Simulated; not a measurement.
# Ga3AsP2: what a guessed cell relaxes into, part 3 of 3

Where does this trial cell of Ga3AsP2 go when cell and atoms are let free?

DFT PBE, scalar-relativistic, plane waves, PAW. The steps go on from the part before.

### Step 4. Relaxation on the finer mesh

The end of the coarse run is made exact in the group found at a tolerance of 0.06 Å and reduced to its primitive cell.

Contents of input.yaml:

```yaml
crystal:
  lattice:
    - [-1.9753143995, 1.9753143995, 8.3657193219]
    - [1.9753143995, -1.9753143995, 8.3657193219]
    - [1.9753143995, 1.9753143995, -8.3657193219]
  atoms:
    - { symbol: Ga, position: [0.8374542176, 0.8374542176, 0.0] }
    - { symbol: Ga, position: [0.5, 0.5, 0.0] }
    - { symbol: Ga, position: [0.1625457824, 0.1625457824, 0.0] }
    - { symbol: P, position: [0.5813054046, 0.0813054046, 0.5] }
    - { symbol: P, position: [0.9186945954, 0.4186945954, 0.5] }
    - { symbol: As, position: [0.25, 0.75, 0.5] }
basis:
  ecutwfc: 420
kpoints:
  mp_grid: { grid: [10, 10, 10] }
hamiltonian:
  xc: pbe
scf:
  occupations: { method: gaussian, width: 0.02 }
output:
  forces: true
  stress: true
  eigenvalues: true
relax:
  adjacent_minimum: "off"
  f_tol: 0.01
  max_steps: 80
  cell: { stress_tol: 0.05 }
```

Run with:

```bash
$ dft run input.yaml --threads 1 --pin off --max-ram 2560MiB --backend cpu --events-out ev --progress --plain --runs-dir out
```

Standard output:

```text
Warning: RAYON_NUM_THREADS=1 ignored (pool sized by the plan → 1); use --threads N
basis.fft_grid_basis auto: the FFT boxes are laid along the combinations [[1, 0, 1], [0, 1, 1], [0, 0, 1]] of the cell's own vectors, 3.951, 3.951 and 8.820 Å long. The dense box has 27×27×60 points. Along the cell's own vectors, as sized, it would have 60×60×60, 4.94 times as many. Of the 8 symmetry operations that the crystal satisfies within crystal.symmetry.tolerance (time reversal apart; of a slab, those that keep its plane) the dense box along the cell's own vectors carries 8, and the one as laid loses 6 of those. basis.fft_grid_basis: typed keeps the cell's own vectors: state it where this run's energies or levels are differenced outside the engine with another run's, or held beside a run that keeps those vectors.
Engine: dft, x86_64-unknown-linux-gnu
Pseudopotentials: kind: paw
Pseudopotential: Ga, paw, valence charge 13, recommended cutoff 420 eV (normal), Ga.paw
Pseudopotential: P, paw, valence charge 5, recommended cutoff 420 eV (normal), P.paw
Pseudopotential: As, paw, valence charge 15, recommended cutoff 420 eV (normal), As.paw
Functional definition: PBE
  parameter kappa = 0.804
  parameter beta = 0.06672455060314922
  exchange = pbe_x(kappa = kappa, mu = beta*pi^2/3)
  correlation = pbe_c(beta = beta)
Crystal: 6 atoms, lattice volume = 130.568 Å³
Basis set: ecut = 420 eV, 2559 PW (Γ), FFT grids on a1+a3, a2+a3, a3, exchange–correlation on 54×54×120 points (8 copies of the dense FFT grid, shifted against one another)
Bands: 39, of which v1, the nominal top of the filled ones, is band 32 counted from 1 (31 counted from 0)
Symmetry: 8 space group operations
Space group: I-4m2 (ITA 119), of the structure as read, at distance tolerance 5.1e-5 Å
k-points: 102 of 1000 (time reversal used)
Non-local potential: Ga, projectors of the file, l = 0: 2, l = 1: 2, l = 2: 3, l = 3: 1
Non-local potential: P, projectors of the file, l = 0: 2, l = 1: 2, l = 2: 2
Non-local potential: As, projectors of the file, l = 0: 2, l = 1: 2, l = 2: 3, l = 3: 1
PAW form: soft (Blöchl's): semilocal exchange-correlation on the pseudo side does not see the compensation charge
PAW one-centre angular grid: Ga, 590 points (default); XC on 64 Gauss nodes
PAW one-centre angular grid: P, 110 points (default); XC on 64 Gauss nodes
PAW one-centre angular grid: As, 590 points (default); XC on 64 Gauss nodes
Initial density: superposition of atomic densities (neutral atoms: chi_scale 0, normalization atom), corrected by the library's trained network
Initial wavefunctions: pseudopotential atomic-orbital guess
Functional: x = pbe(κ = 0.804, μ = 0.2195149727645171), c = pbe(β = 0.06672455060314922)
SCF iter   1: F=—  HF=-17718.938294 eV  |F-HF|=—  |Δ(HF+E_count)|=         —  Δρ=1.65e-3  dr2=5.90e-3  ethr=1.77e-3  ⟨swp⟩=7.3  Hψ=17027  notcnv=0  defer=2
preconditioner: auto → Resta (q_TF=auto, 2.423 Å⁻¹)  ε∞=3.9  [insulator: Δε(μ)=1.046 eV  Ē_g=14.035 eV  σ=0.020 eV  W_gap=1.00  n_scr=34 (ndim 8)  ℏωp=23.9 eV  f_vac=0.037  D(μ)=0.00/eV (n_scr^D=0)  ε∞_Penn≈3.9]
SCF iter   2: F=—  HF=-17718.933304 eV  |F-HF|=—  |Δ(HF+E_count)|=   4.99e-3  Δρ=1.09e-3  dr2=1.72e-3  ethr=9.22e-6  ⟨swp⟩=2.5  Hψ=8205  notcnv=0  defer=197
SCF iter   3: F=—  HF=-17718.933080 eV  |F-HF|=—  |Δ(HF+E_count)|=   2.24e-4  Δρ=4.63e-4  dr2=4.93e-4  ethr=2.69e-6  ⟨swp⟩=2.0  Hψ=6646  notcnv=0  defer=197
SCF iter   4: F=—  HF=-17718.933190 eV  |F-HF|=—  |Δ(HF+E_count)|=   1.10e-4  Δρ=1.99e-4  dr2=6.11e-5  ethr=7.70e-7  ⟨swp⟩=2.0  Hψ=5003  notcnv=0  defer=197
SCF iter   5: F=—  HF=-17718.933268 eV  |F-HF|=—  |Δ(HF+E_count)|=   7.83e-5  Δρ=5.01e-5  dr2=5.07e-6  ethr=9.55e-8  ⟨swp⟩=2.0  Hψ=6535  notcnv=0  defer=197
SCF iter   6: F=—  HF=-17718.933277 eV  |F-HF|=—  |Δ(HF+E_count)|=   8.10e-6  Δρ=1.29e-5  dr2=2.92e-7  ethr=7.92e-9  ⟨swp⟩=2.0  Hψ=6540  notcnv=0  defer=197
SCF iter   7: F=-17718.933277 eV  HF=-17718.933277 eV  |F-HF|=1.76e-9  |Δ(HF+E_count)|=   3.69e-7  Δρ=3.75e-6  dr2=1.64e-8  ethr=1.56e-10  ⟨swp⟩=10.0  Hψ=18696  notcnv=0
SCF 1 converged in 7 iterations: F = -17718.933277 eV  dr2 = 1.64e-8
relax step   1: F+E_penalty+E_count = -17718.93327689 eV  Δ(F+E_penalty+E_count) = +0.000e0 eV  max|allowed force component| = 4.442e-3 eV/Å  Δτ_max = 0.0000 Å  P = +0.020 GPa  Ω = 130.568 Å³  (7 SCF iters, dr2 threshold 1.00e-7 eV, accepted)
Crystal: 6 atoms, lattice volume = 130.600 Å³
Basis set: ecut = 420 eV, 2545 PW (Γ), FFT grids on a1+a3, a2+a3, a3, exchange–correlation on 54×54×120 points (8 copies of the dense FFT grid, shifted against one another)
Initial density: handed on by an earlier stage of this run
Initial wavefunctions: those handed on with the density
iter 1 solved again at ethr=2.75e-8 eV; its pass at ethr=3.10e-3 eV (dr2=1.76e-5 eV) is discarded
SCF iter   1: F=—  HF=-17718.933342 eV  |F-HF|=—  |Δ(HF+E_count)|=         —  Δρ=1.25e-4  dr2=1.52e-5  ethr=2.75e-8  ⟨swp⟩=3.1  Hψ=19552  notcnv=0
preconditioner: auto → Resta (q_TF=auto, 2.423 Å⁻¹)  ε∞=3.9  [insulator: Δε(μ)=1.044 eV  Ē_g=14.026 eV  σ=0.020 eV  W_gap=1.00  n_scr=34 (ndim 8)  ℏωp=23.9 eV  f_vac=0.030  D(μ)=0.00/eV (n_scr^D=0)  ε∞_Penn≈3.9]
SCF iter   2: F=—  HF=-17718.933373 eV  |F-HF|=—  |Δ(HF+E_count)|=   3.08e-5  Δρ=7.52e-5  dr2=5.77e-6  ethr=2.38e-8  ⟨swp⟩=1.0  Hψ=3980  notcnv=0
SCF iter   3: F=—  HF=-17718.933374 eV  |F-HF|=—  |Δ(HF+E_count)|=   9.03e-7  Δρ=9.78e-6  dr2=1.17e-7  ethr=9.02e-9  ⟨swp⟩=2.0  Hψ=5391  notcnv=0
SCF iter   4: F=-17718.933374 eV  HF=-17718.933374 eV  |F-HF|=1.49e-8  |Δ(HF+E_count)|=   5.07e-8  Δρ=4.87e-6  dr2=1.82e-8  ethr=6.42e-11  ⟨swp⟩=6.1  Hψ=16799  notcnv=0
SCF 2 converged in 4 iterations: F = -17718.933374 eV  dr2 = 1.82e-8
relax step   2: F+E_penalty+E_count = -17718.93337385 eV  Δ(F+E_penalty+E_count) = -9.696e-5 eV  max|allowed force component| = 8.122e-4 eV/Å  Δτ_max = 0.0003 Å  P = +0.002 GPa  Ω = 130.600 Å³  energy of the carried Pulay correction = -7.085e-6 eV  (4 SCF iters, dr2 threshold 4.11e-8 eV, accepted)
Initial wavefunctions: pseudopotential atomic-orbital guess (no wavefunctions were taken with the density)
iter 1 solved again at ethr=5.39e-7 eV; its pass at ethr=3.10e-3 eV (dr2=3.45e-4 eV) is discarded
SCF iter   1: F=—  HF=-17718.933320 eV  |F-HF|=—  |Δ(HF+E_count)|=         —  Δρ=3.39e-5  dr2=5.49e-8  ethr=5.39e-7  ⟨swp⟩=3.1  Hψ=26449  notcnv=0
eigensolver tolerance schedule: the retry pair's looser diagonalisation over-reported the residual by 6275.79 of it (diagonalisation noise at an unbounded share of the residual, at the tolerance the schedule requests for it); recorded, not acted on — ethr = c·dr2/N_el stays at c = 1.0e-1
preconditioner: auto → Resta (q_TF=auto, 2.423 Å⁻¹)  ε∞=3.9  [insulator: Δε(μ)=1.043 eV  Ē_g=14.026 eV  σ=0.020 eV  W_gap=1.00  n_scr=34 (ndim 8)  ℏωp=23.9 eV  f_vac=0.030  D(μ)=0.00/eV (n_scr^D=0)  ε∞_Penn≈3.9]
SCF iter   2: F=—  HF=-17718.933374 eV  |F-HF|=—  |Δ(HF+E_count)|=   5.43e-5  Δρ=1.72e-5  dr2=1.79e-8  ethr=8.59e-11  ⟨swp⟩=3.2  Hψ=9889  notcnv=0
SCF iter   3: F=—  HF=-17718.933380 eV  |F-HF|=—  |Δ(HF+E_count)|=   6.47e-6  Δρ=8.49e-6  dr2=4.98e-9  ethr=2.80e-11  ⟨swp⟩=2.0  Hψ=6425  notcnv=0
SCF iter   4: F=—  HF=-17718.933382 eV  |F-HF|=—  |Δ(HF+E_count)|=   2.06e-6  Δρ=9.56e-7  dr2=4.61e-10  ethr=7.77e-12  ⟨swp⟩=2.0  Hψ=5197  notcnv=0
SCF iter   5: F=-17718.933382 eV  HF=-17718.933382 eV  |F-HF|=2.54e-9  |Δ(HF+E_count)|=   1.49e-8  Δρ=3.46e-7  dr2=5.84e-11  ethr=1.00e-12  ⟨swp⟩=4.3  Hψ=18630  notcnv=0
SCF 3 converged in 5 iterations: F = -17718.933382 eV  dr2 = 5.84e-11
relax step   3: F+E_penalty+E_count = -17718.93338243 eV  Δ(F+E_penalty+E_count) = -8.581e-6 eV  max|allowed force component| = 8.091e-4 eV/Å  Δτ_max = 0.0000 Å  P = +0.003 GPa  Ω = 130.600 Å³  stress off target by 2.24e-2 GPa  SCF on the basis re-selected at this cell (its energy is not comparable with the rows above)  (5 SCF iters)
basis re-selected at this cell: Δ(F+E_penalty+E_count) = -8.581e-6 eV, ΔP = +0.000 GPa vs the last step (what re-selecting the basis moved, of the pressure what is left beyond the Pulay correction that the steps carried, after the strain that the cell walked since its last selection, with what the two solves' SCF thresholds leave and, on support functions, any second-order correction that the steps lacked; it is no measure of the basis error at this ecutwfc). This SCF's stress stands 2.24e-2 GPa from its target on what of the cell is left free (relax.cell.stress_tol is 5.00e-2 GPa) and its largest allowed force component is 8.09e-4 eV/Å (relax.f_tol is 1.00e-2 eV/Å): within both
SCF converged after 5 iterations
Free energy (F): -17718.933382 eV
Harris-Foulkes:  -17718.933382 eV  (|F-HF|=2.54e-9)
Internal energy: -17718.933382 eV  (E = F + TS)
E sigma→0 (E₀):  -17718.933382 eV
Fermi energy:    7.590111 eV
--- Per-component energies (eV) ---
  E_band       = -455.560639
  E_kinetic    = 588.824628
  E_local      = -8798.631584  (includes V_loc(G=0)·N_el)
  E_nonlocal   = 671.836318
  E_hartree    = 4237.247937
  E_xc         = -408.386457
  E_vxc        = -373.375509  (∫ρ·V_xc dr)
  E_paw        = -8941.593251  (= ΣΔE_a)
  E_vpaw       = -1018.710071  (= ΣTr[D̂ρ^β])
  E_aug_tail   = -0.000333  (compensation charges beyond the density's cutoff)
  E_ewald      = -5068.230640
  E_smearing   = -0.000000  (= −TS)
  E_closure    = 0.000000  (closes the sum)
  Σ components = -17718.933382   (vs F -17718.933382, Δ=0.00e0)
--- Forces (eV/Å), atoms counted from 1 ---
  atom   1  Ga     0.00000000     0.00000000    -0.00011185
  atom   2  Ga     0.00000000    -0.00000000    -0.00000000
  atom   3  Ga     0.00000000    -0.00000000     0.00011185
  atom   4  P     -0.00000000     0.00000000     0.00080909
  atom   5  P     -0.00000000    -0.00000000    -0.00080909
  atom   6  As    -0.00000000     0.00000000    -0.00000000
  max |Σ_I F_I| component: 1.21e-17 eV/Å
--- Stress (GPa, compression-positive) ---
        0.014987       0.000000      -0.000000
        0.000000       0.014987       0.000000
       -0.000000       0.000000      -0.022403
  P = ⅓ Tr σ = 0.0025 GPa (0.025 kbar)
--- Band table (eV; the first three rows and the last of 102) ---
  k-point 0: bands = ["-27.8195", "-27.8195", "-27.8147", "-27.8128", "-27.8050", "-7.6283", "-7.6022", "-7.5432", "-7.5432", "-7.5310", "-7.4944", "-7.4944", "-7.4929", "-7.4826", "-7.4826", "-7.4617", "-7.4555", "-7.4437", "-7.4339", "-7.4311", "-5.2870", "-3.7753", "-3.5542", "1.9213", "1.9920", "4.7226", "4.7226", "5.0711", "5.0711", "7.0169", "7.0683", "7.0683", "8.1116", "8.6681", "8.8353", "9.8037", "9.9131", "10.8696", "10.8696"]
  k-point 1: bands = ["-27.8195", "-27.8195", "-27.8144", "-27.8128", "-27.8051", "-7.6249", "-7.6009", "-7.5533", "-7.5404", "-7.5262", "-7.4981", "-7.4974", "-7.4915", "-7.4856", "-7.4847", "-7.4618", "-7.4520", "-7.4426", "-7.4353", "-7.4325", "-5.1276", "-3.6725", "-3.4504", "1.7388", "1.7947", "4.3397", "4.5014", "4.9079", "5.0225", "5.7921", "6.5974", "6.6388", "9.2658", "9.4714", "9.5986", "10.3292", "10.4449", "10.4694", "11.4775"]
  k-point 2: bands = ["-27.8197", "-27.8196", "-27.8138", "-27.8125", "-27.8052", "-7.6196", "-7.6017", "-7.5786", "-7.5342", "-7.5133", "-7.5002", "-7.4982", "-7.4971", "-7.4880", "-7.4810", "-7.4649", "-7.4452", "-7.4421", "-7.4371", "-7.4369", "-4.6664", "-3.3975", "-3.1740", "1.3105", "1.3511", "3.6305", "3.7782", "4.0431", "5.0871", "5.2464", "5.8041", "5.8393", "9.4954", "10.3866", "10.7318", "10.8064", "11.4156", "11.5945", "12.0596"]
  k-point 101: bands = ["-27.8195", "-27.8195", "-27.8147", "-27.8128", "-27.8050", "-7.6395", "-7.5689", "-7.5555", "-7.5400", "-7.5400", "-7.5052", "-7.5052", "-7.4939", "-7.4750", "-7.4750", "-7.4614", "-7.4524", "-7.4452", "-7.4359", "-7.4295", "-4.9077", "-4.7893", "-2.6278", "0.4195", "4.4356", "4.4356", "4.5243", "4.6827", "5.9086", "5.9086", "6.2958", "6.2958", "8.6897", "8.7536", "9.5043", "9.9795", "10.4027", "10.4402", "12.2793"]
--- Relaxed structure (2 steps of the walk, 2 accepted, 1 SCFs on fresh bases) ---
  F+E_penalty+E_count = -17718.93338243 eV   max|allowed force component| = 8.091e-4 eV/Å   (the final SCF, on the basis selected at the relaxed cell)
  cell:  # Å, volume = 130.5996 Å³
    - [-1.973528297908985, 1.973528297908985, 8.382915985601782]
    - [1.973528297908985, -1.973528297908985, 8.382915985601782]
    - [1.973528297908985, 1.973528297908985, -8.382915985601782]
  atoms:
    - { symbol: Ga, position: [0.8374730307145486, 0.8374730307145486, 2.023972620861957e-34] }
    - { symbol: Ga, position: [0.5, 0.5, 1.1235588160122742e-34] }
    - { symbol: Ga, position: [0.1625269692854515, 0.1625269692854515, -2.7958894745484955e-35] }
    - { symbol: P, position: [0.5813004546191737, 0.0813004546191735, 0.5000000000000001] }
    - { symbol: P, position: [0.9186995453808264, 0.4186995453808265, 0.5] }
    - { symbol: As, position: [0.25000000000000006, 0.75, 0.5] }
```

Wall time 4.3 min (1 thread of Intel Xeon at 2.50GHz (Skylake/Cascade Lake), shared host); peak memory 0.67 GiB.

Relaxation path:

```
step  energy from step 1 (eV/cell)  largest force component (eV/Å)  pressure (GPa)  volume (Å³)
   1                        0.0000                          0.0044            0.02       130.57
   2                       -0.0001                          0.0008            0.00       130.60
   3                       -0.0001                          0.0008            0.00       130.60
```

Step 1 is the start. Step 3 repeats the geometry before it on a plane-wave basis chosen anew for that cell, so its energy need not be comparable with the rows above.

Lengths and angles in the start's conventional setting:

|  | before | after | change |
| --- | --- | --- | --- |
| a (Å) | 3.951 | 3.947 | -0.1 % |
| b (Å) | 3.951 | 3.947 | -0.1 % |
| c (Å) | 16.731 | 16.766 | +0.2 % |
| volume (Å³/atom) | 21.76 | 21.77 | 0.0 % |
| shortest distance (Å) | 2.398 | 2.398 | 0.0 % |
| space group (0.01 Å) | I-4m2 | I-4m2 | same |

Forces and stress were held to the start's 8 operations: a distortion of lower symmetry was not tested.

### Step 5. Outcome

This closing draws on all 3 parts. Changes of volume or cell count from the first structure of part 1.

| quantity | value |
| --- | --- |
| symmetry at the end (tolerance 0.02 Å) | space group I-4m2 (No. 119) |
| conventional cell | a = 3.947 Å, b = 3.947 Å, c = 16.766 Å, α = 90.00°, β = 90.00°, γ = 90.00° |
| volume | 21.77 Å³/atom |
| energy over the elements, black P | -0.40 eV/atom |
| gap on the mesh | 1.04 eV |

In words: The space group I-4m2 (No. 119) is kept, and the volume per atom grows by 9.2 % from the first guess. It lies below the elements, which doesn't yet make it stable: competing phases were not computed in this session. No finished test with a distortion of lower symmetry is shown, so the end may be a saddle point.
